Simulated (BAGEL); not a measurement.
**singlet C2H5BN+: a chain of runs**

We compute a single-point energy (singlet C2H5BN+, HF/cc-pVDZ), then the energy (doublet C2H5BN, NEVPT2(3,3)/cc-pVDZ), then a single-point energy (doublet C2H5BN, CASPT2(3,3)/cc-pVDZ) of C2H5BN. 

The calculation is run with BAGEL 1.2.2.

4 further runs of the same task are left out: 4 set aside as unsound or not needed.

## 1. The system as given

The species is C2H5BN+ (9 atoms), meant as a singlet with charge +1. SMILES of the parent species: `B[N]C=C`. The C4–H8 distance was set to 1.731 Å, away from the relaxed value. That shape belongs to the parent species and isn't relaxed for this state. At this shape a bond of the SMILES string is far longer than usual.

Bond lengths: B1–N2 1.342 Å, N2–C3 1.284 Å, C3–C4 1.392 Å, B1–H5 1.202 Å, B1–H6 1.202 Å, C3–H7 1.093 Å, C4–H9 1.083 Å. Angles: B1–N2–C3 179.9°, N2–C3–C4 123.6°, N2–B1–H5 119.4°, N2–B1–H6 119.4°, N2–C3–H7 118.2°, C4–C3–H7 118.1°, C3–C4–H9 120.2°, H5–B1–H6 121.3°. A long bond or contact: C4–H8 1.731 Å.

## 2. A single-point energy at HF/cc-pVDZ (density fitting with svp-jkfit) (run 1)

hf.json reads:

```json
{ "bagel": [

{
  "title": "molecule",
  "basis": "cc-pvdz.json",
  "df_basis": "svp-jkfit",
  "angstrom": true,
  "geometry": [
    { "atom": "B", "xyz": [   -1.014355,    2.306398,   -0.103260 ] },
    { "atom": "N", "xyz": [   -0.636155,    1.019298,   -0.099060 ] },
    { "atom": "C", "xyz": [   -0.275955,   -0.212802,   -0.094960 ] },
    { "atom": "C", "xyz": [    1.011245,   -0.639002,    0.219440 ] },
    { "atom": "H", "xyz": [   -1.450655,    2.795598,    0.903940 ] },
    { "atom": "H", "xyz": [   -0.908655,    2.948498,   -1.113560 ] },
    { "atom": "H", "xyz": [   -1.021155,   -0.970202,   -0.352460 ] },
    { "atom": "H", "xyz": [    1.410600,   -2.323300,    0.200400 ] },
    { "atom": "H", "xyz": [    1.775645,    0.082098,    0.479440 ] }
  ]
},
{ "title": "hf", "charge": 1 },
{ "title": "print", "file": "orbitals.molden", "orbitals": true }

]}
```

The basis set cc-pVDZ is read from a file made from the Basis Set Exchange's data (not shown).

The run is started by

```bash
$ BAGEL_NUM_THREADS=1 BAGEL hf.json > hf.out
```

The program printed:

```text
* using 1 threads per process

  ===============================================================
  ===============================================================

  *** Geometry ***

  { "atom" : "B", "xyz" : [     -1.916853,      4.358461,     -0.195133 ] },
  { "atom" : "N", "xyz" : [     -1.202159,      1.926194,     -0.187196 ] },
  { "atom" : "C", "xyz" : [     -0.521479,     -0.402137,     -0.179448 ] },
  { "atom" : "C", "xyz" : [      1.910976,     -1.207539,      0.414682 ] },
  { "atom" : "H", "xyz" : [     -2.741341,      5.282915,      1.708199 ] },
  { "atom" : "H", "xyz" : [     -1.717109,      5.571854,     -2.104323 ] },
  { "atom" : "H", "xyz" : [     -1.929703,     -1.833416,     -0.666053 ] },
  { "atom" : "H", "xyz" : [      2.665648,     -4.390401,      0.378701 ] },
  { "atom" : "H", "xyz" : [      3.355483,      0.155143,      0.906010 ] },

  Number of auxiliary basis functions:      392

  Since a DF basis is specified, we compute 2- and 3-index integrals:
    o Being stored without compression. Storage requirement is 0.021 GB

  Number of basis functions:       81
  Number of electrons      :       29

    * METHOD: MOLECULE                             0.16

  *** RHF ***

  === Nuclear Repulsion ===
    95.3527601806

      * DIIS with orbital gradients will be used.

  === RHF iteration (cc-pvdz.json) ===
      0       -157.16411612          0.01669639           0.03
      1       -157.25978712          0.01292991           0.03
      2       -157.32615104          0.00253215           0.03
      3       -157.33148717          0.00069864           0.03
      4       -157.33200205          0.00034711           0.03
      5       -157.33214467          0.00008790           0.03
      6       -157.33215227          0.00002700           0.03
      7       -157.33215310          0.00001170           0.03
      8       -157.33215328          0.00000638           0.03
      9       -157.33215333          0.00000183           0.03
     10       -157.33215333          0.00000062           0.03
     11       -157.33215333          0.00000030           0.03
     12       -157.33215333          0.00000011           0.03
     13       -157.33215333          0.00000004           0.03
     14       -157.33215333          0.00000002           0.03
     15       -157.33215333          0.00000001           0.03
    * SCF iteration converged.

    * Permanent dipole moment:
           (   -1.123713,     1.339231,    -0.201638) a.u.

    * METHOD: HF                                   0.63

    * METHOD: PRINT                                0.03

  ===============================================================
```

Run time: 1.2 s. Hardware: 1 thread of AMD EPYC 7R43 (Zen 3), shared host; peak memory 0.14 GiB.

## 3. Doublet neutral C2H5BN: the energy at NEVPT2(3,3)/cc-pVDZ (density fitting with svp-jkfit) (run 2)

job.json reads:

```json
{ "bagel" : [

{
  "title" : "molecule",
  "basis" : "cc-pvdz.json",
  "df_basis" : "svp-jkfit",
  "angstrom" : true,
  "geometry" : [
    { "atom" : "B", "xyz" : [      -1.014355,       2.306398,      -0.103260 ] },
    { "atom" : "N", "xyz" : [      -0.636155,       1.019298,      -0.099060 ] },
    { "atom" : "C", "xyz" : [      -0.275955,      -0.212802,      -0.094960 ] },
    { "atom" : "C", "xyz" : [       1.011245,      -0.639002,       0.219440 ] },
    { "atom" : "H", "xyz" : [      -1.450655,       2.795598,       0.903940 ] },
    { "atom" : "H", "xyz" : [      -0.908655,       2.948498,      -1.113560 ] },
    { "atom" : "H", "xyz" : [      -1.021155,      -0.970202,      -0.352460 ] },
    { "atom" : "H", "xyz" : [       1.410600,      -2.323300,       0.200400 ] },
    { "atom" : "H", "xyz" : [       1.775645,       0.082098,       0.479440 ] }
  ]
},

{ "title" : "hf", "charge" : 1 },

{ "title" : "casscf", "nstate" : 1, "nact" : 3, "nclosed" : 13, "nspin" : 1, "active" : [12, 15, 16], "maxiter" : 200, "natocc" : true },

{
  "title" : "nevpt2",
  "nstate" : 1,
  "nact" : 3,
  "nclosed" : 13,
  "nspin" : 1,
  "active" : [12, 15, 16],
  "maxiter" : 200,
  "natocc" : true,
  "ncore" : 4
},

{ "title" : "print", "file" : "orbitals.molden", "orbitals" : true }

]}
```

The basis set cc-pVDZ is read from a file made from the Basis Set Exchange's data (not shown).

The run is started by

```bash
$ BAGEL_NUM_THREADS=1 BAGEL job.json > job.out
```

The program printed:

```text
* using 1 threads per process

  ===============================================================
  ===============================================================

  *** Geometry ***

  { "atom" : "B", "xyz" : [     -1.916853,      4.358461,     -0.195133 ] },
  { "atom" : "N", "xyz" : [     -1.202159,      1.926194,     -0.187196 ] },
  { "atom" : "C", "xyz" : [     -0.521479,     -0.402137,     -0.179448 ] },
  { "atom" : "C", "xyz" : [      1.910976,     -1.207539,      0.414682 ] },
  { "atom" : "H", "xyz" : [     -2.741341,      5.282915,      1.708199 ] },
  { "atom" : "H", "xyz" : [     -1.717109,      5.571854,     -2.104323 ] },
  { "atom" : "H", "xyz" : [     -1.929703,     -1.833416,     -0.666053 ] },
  { "atom" : "H", "xyz" : [      2.665648,     -4.390401,      0.378701 ] },
  { "atom" : "H", "xyz" : [      3.355483,      0.155143,      0.906010 ] },

  Number of auxiliary basis functions:      392

  Since a DF basis is specified, we compute 2- and 3-index integrals:
    o Being stored without compression. Storage requirement is 0.021 GB

  Number of basis functions:       81
  Number of electrons      :       29

    * METHOD: MOLECULE                             0.18

  *** RHF ***

  === Nuclear Repulsion ===
    95.3527601806

      * DIIS with orbital gradients will be used.

  === RHF iteration (cc-pvdz.json) ===
      0       -157.16411612          0.01669639           0.03
      1       -157.25978712          0.01292991           0.03
      2       -157.32615104          0.00253215           0.03
      3       -157.33148717          0.00069864           0.03
      4       -157.33200205          0.00034711           0.03
      5       -157.33214467          0.00008790           0.03
      6       -157.33215227          0.00002700           0.03
      7       -157.33215310          0.00001170           0.03
      8       -157.33215328          0.00000638           0.03
      9       -157.33215333          0.00000183           0.03
     10       -157.33215333          0.00000062           0.03
     11       -157.33215333          0.00000030           0.03
     12       -157.33215333          0.00000011           0.03
     13       -157.33215333          0.00000004           0.03
     14       -157.33215333          0.00000002           0.03
     15       -157.33215333          0.00000001           0.03
    * SCF iteration converged.

    * Permanent dipole moment:
           (   -1.123713,     1.339231,    -0.201638) a.u.

    * METHOD: HF                                   0.61

  ---------------------------
      CASSCF calculation
  ---------------------------

    ==== Active orbitals : =====
         Orbital 12
         Orbital 15
         Orbital 16
    ============================

    * nstate   :      1
    * nclosed  :     13
    * nact     :      3
    * nvirt    :     65
  === CASSCF iteration (cc-pvdz.json) ===

    * Using the second-order algorithm

      0  0      -157.60925932     1.58e-02      0.01

      1  0      -157.66941222     2.22e-03      0.17

      2  0      -157.67175479     3.08e-04      0.16

      3  0      -157.67177836     6.96e-05      0.16

      4  0      -157.67177929     1.59e-05      0.16

      5  0      -157.67177934     3.67e-06      0.15

      6  0      -157.67177934     8.51e-07      0.16

      7  0      -157.67177934     1.97e-07      0.17

      8  0      -157.67177934     4.58e-08      0.14

      9  0      -157.67177934     1.06e-08      0.13

     10  0      -157.67177934     2.47e-09      0.12

    * Second-order optimization converged. *

     guess   0:   closed 1..                  open .1.

  === FCI iteration ===

      0  0      -157.62662621     5.72e-02      0.00
      1  0      -157.67137222     3.44e-03      0.00
      2  0      -157.67175591     1.11e-03      0.00
      3  0      -157.67177934     1.49e-07      0.00
      4  0      -157.67177934     1.80e-08      0.00
      5  0      -157.67177934     2.61e-09      0.00
      6  0      -157.67177934     3.98e-10      0.00
      7  0 *    -157.67177934     1.53e-15      0.00

     * ci vector, state   0, <S^2> = 0.7500
       2a.     0.9631987478
       .a2     0.2388948788
       aba    -0.1005896251
       aab    -0.0502948125
       baa    -0.0502948125

    * METHOD: CASSCF                               1.62

    * freezing 4 orbitals

  === DF-NEVPT2 calculation ===

    * 3-index integral transformation done
    * assembly done

      NEVPT2 correlation energy:   -0.4813595415      0.15

          (+0)     -0.3705437760
          (+0)'    -0.0237386432
          (+1)     -0.0234070945
          (+1)'    -0.0008173339
          (+2)     -0.0004728875
          (-1)     -0.0495852478
          (-1)'    -0.0040580721
          (-2)     -0.0087364865

      NEVPT2 total energy:       -158.1531388848

    * METHOD: NEVPT2                               0.23

    * METHOD: PRINT                                0.03

  ===============================================================
```

It took 3.3 s on 1 thread of AMD EPYC 7R43 (Zen 3), shared host; peak memory 0.14 GiB.

## 4. Doublet neutral C2H5BN: a single-point energy at CASPT2(3,3)/cc-pVDZ (density fitting with svp-jkfit) (run 3)

job.json reads:

```json
{ "bagel": [

{
  "title": "molecule",
  "basis": "cc-pvdz.json",
  "df_basis": "svp-jkfit",
  "angstrom": true,
  "geometry": [
    { "atom": "B", "xyz": [   -1.014355,    2.306398,   -0.103260 ] },
    { "atom": "N", "xyz": [   -0.636155,    1.019298,   -0.099060 ] },
    { "atom": "C", "xyz": [   -0.275955,   -0.212802,   -0.094960 ] },
    { "atom": "C", "xyz": [    1.011245,   -0.639002,    0.219440 ] },
    { "atom": "H", "xyz": [   -1.450655,    2.795598,    0.903940 ] },
    { "atom": "H", "xyz": [   -0.908655,    2.948498,   -1.113560 ] },
    { "atom": "H", "xyz": [   -1.021155,   -0.970202,   -0.352460 ] },
    { "atom": "H", "xyz": [    1.410600,   -2.323300,    0.200400 ] },
    { "atom": "H", "xyz": [    1.775645,    0.082098,    0.479440 ] }
  ]
},
{ "title": "hf", "charge": 1 },
{ "title": "casscf", "nstate": 1, "nact": 3, "nclosed": 13, "nspin": 1, "active": [12, 15, 16], "maxiter": 200, "natocc": true },
{ "title": "print", "file": "orbitals.molden", "orbitals": true },
{ "title": "smith", "method": "caspt2", "ms": true, "xms": true, "sssr": true, "shift": 0.2, "shift_imag": true, "ncore": 4 }

]}
```

The basis set cc-pVDZ is read from a file made from the Basis Set Exchange's data (not shown).

The run is started by

```bash
$ BAGEL_NUM_THREADS=1 BAGEL job.json > job.out
```

The program printed:

```text
* using 1 threads per process

  ===============================================================
  ===============================================================

  *** Geometry ***

  { "atom" : "B", "xyz" : [     -1.916853,      4.358461,     -0.195133 ] },
  { "atom" : "N", "xyz" : [     -1.202159,      1.926194,     -0.187196 ] },
  { "atom" : "C", "xyz" : [     -0.521479,     -0.402137,     -0.179448 ] },
  { "atom" : "C", "xyz" : [      1.910976,     -1.207539,      0.414682 ] },
  { "atom" : "H", "xyz" : [     -2.741341,      5.282915,      1.708199 ] },
  { "atom" : "H", "xyz" : [     -1.717109,      5.571854,     -2.104323 ] },
  { "atom" : "H", "xyz" : [     -1.929703,     -1.833416,     -0.666053 ] },
  { "atom" : "H", "xyz" : [      2.665648,     -4.390401,      0.378701 ] },
  { "atom" : "H", "xyz" : [      3.355483,      0.155143,      0.906010 ] },

  Number of auxiliary basis functions:      392

  Since a DF basis is specified, we compute 2- and 3-index integrals:
    o Being stored without compression. Storage requirement is 0.021 GB

  Number of basis functions:       81
  Number of electrons      :       29

    * METHOD: MOLECULE                             0.15

  *** RHF ***

  === Nuclear Repulsion ===
    95.3527601806

      * DIIS with orbital gradients will be used.

  === RHF iteration (cc-pvdz.json) ===
      0       -157.16411612          0.01669639           0.03
      1       -157.25978712          0.01292991           0.03
      2       -157.32615104          0.00253215           0.03
      3       -157.33148717          0.00069864           0.03
      4       -157.33200205          0.00034711           0.03
      5       -157.33214467          0.00008790           0.03
      6       -157.33215227          0.00002700           0.03
      7       -157.33215310          0.00001170           0.03
      8       -157.33215328          0.00000638           0.03
      9       -157.33215333          0.00000183           0.03
     10       -157.33215333          0.00000062           0.03
     11       -157.33215333          0.00000030           0.03
     12       -157.33215333          0.00000011           0.04
     13       -157.33215333          0.00000004           0.03
     14       -157.33215333          0.00000002           0.03
     15       -157.33215333          0.00000001           0.03
    * SCF iteration converged.

    * Permanent dipole moment:
           (   -1.123713,     1.339231,    -0.201638) a.u.

    * METHOD: HF                                   0.64

  ---------------------------
      CASSCF calculation
  ---------------------------

    ==== Active orbitals : =====
         Orbital 12
         Orbital 15
         Orbital 16
    ============================

    * nstate   :      1
    * nclosed  :     13
    * nact     :      3
    * nvirt    :     65
  === CASSCF iteration (cc-pvdz.json) ===

    * Using the second-order algorithm

      0  0      -157.60925932     1.58e-02      0.02

      1  0      -157.66941222     2.22e-03      0.20

      2  0      -157.67175479     3.08e-04      0.18

      3  0      -157.67177836     6.96e-05      0.18

      4  0      -157.67177929     1.59e-05      0.20

      5  0      -157.67177934     3.67e-06      0.18

      6  0      -157.67177934     8.51e-07      0.20

      7  0      -157.67177934     1.97e-07      0.17

      8  0      -157.67177934     4.58e-08      0.17

      9  0      -157.67177934     1.06e-08      0.14

     10  0      -157.67177934     2.47e-09      0.12

    * Second-order optimization converged. *

     guess   0:   closed 1..                  open .1.

  === FCI iteration ===

      0  0      -157.62662621     5.72e-02      0.00
      1  0      -157.67137222     3.44e-03      0.00
      2  0      -157.67175591     1.11e-03      0.00
      3  0      -157.67177934     1.49e-07      0.00
      4  0      -157.67177934     1.80e-08      0.00
      5  0      -157.67177934     2.61e-09      0.00
      6  0      -157.67177934     3.98e-10      0.00
      7  0 *    -157.67177934     1.53e-15      0.00

     * ci vector, state   0, <S^2> = 0.7500
       2a.     0.9631987478
       .a2     0.2388948788
       aba    -0.1005896251
       aab    -0.0502948125
       baa    -0.0502948125

    * METHOD: CASSCF                               1.86

    * METHOD: PRINT                                0.03

  === SMITH program ===

    * freezing 4 orbitals

    * Approximate memory requirement for SMITH calulation per MPI process:
      o Storage requirement for T-amplitude, lambda, and residual is 0.02 GB
      o Storage requirement for MO integrals is 0.01 GB
    * Calculating and saving rdm4f

    * Zeroth order energy : state  0       -0.9917075692

    * CASPT2 iteration is performed using orthogonal basis

      -------------------------------------------  CASPT2 iteration  ---------------------------------------------------
       #      aibj      arbs      arbi      airj      risj      airs      arst      rist         Etot      error   time
      ------------------------------------------------------------------------------------------------------------------

       0  -0.36956  -0.01102  -0.05368  -0.02646  -0.00075  -0.02310  -0.00421  -0.00089   -0.4896831  0.0012527   0.08
       1  -0.36968  -0.01106  -0.05376  -0.02655  -0.00078  -0.02344  -0.00429  -0.00093   -0.4904947  0.0001743   0.06
       2  -0.36969  -0.01106  -0.05376  -0.02655  -0.00078  -0.02346  -0.00429  -0.00093   -0.4905142  0.0000272   0.06
       3  -0.36969  -0.01106  -0.05376  -0.02655  -0.00078  -0.02346  -0.00429  -0.00093   -0.4905146  0.0000046   0.06
       4  -0.36969  -0.01106  -0.05376  -0.02655  -0.00078  -0.02346  -0.00429  -0.00093   -0.4905146  0.0000008   0.07

      ------------------------------------------------------------------------------------------------------------------

    * CASPT2 energy : state  0     -158.1662868613
        w/o shift correction       -158.1622939760
        reference weight              0.8392873383

    * METHOD: SMITH                                0.50

  ===============================================================
```

Run time: 3.6 s. Hardware: 1 thread of AMD EPYC 7R43 (Zen 3), shared host; peak memory 0.15 GiB.

## 5. Results

| quantity | value |
| --- | --- |
| run 1, HF/cc-pVDZ: total energy | -157.33215 Eh |
| run 1, HF/cc-pVDZ: HOMO energy | -17.27 eV |
| run 1, HF/cc-pVDZ: LUMO energy | -6.65 eV |
| run 1, HF/cc-pVDZ: HOMO–LUMO gap | 10.62 eV |
| doublet neutral C2H5BN, run 2: total energy | -158.15314 Eh |
| doublet neutral C2H5BN, run 3: total energy | -158.16629 Eh |
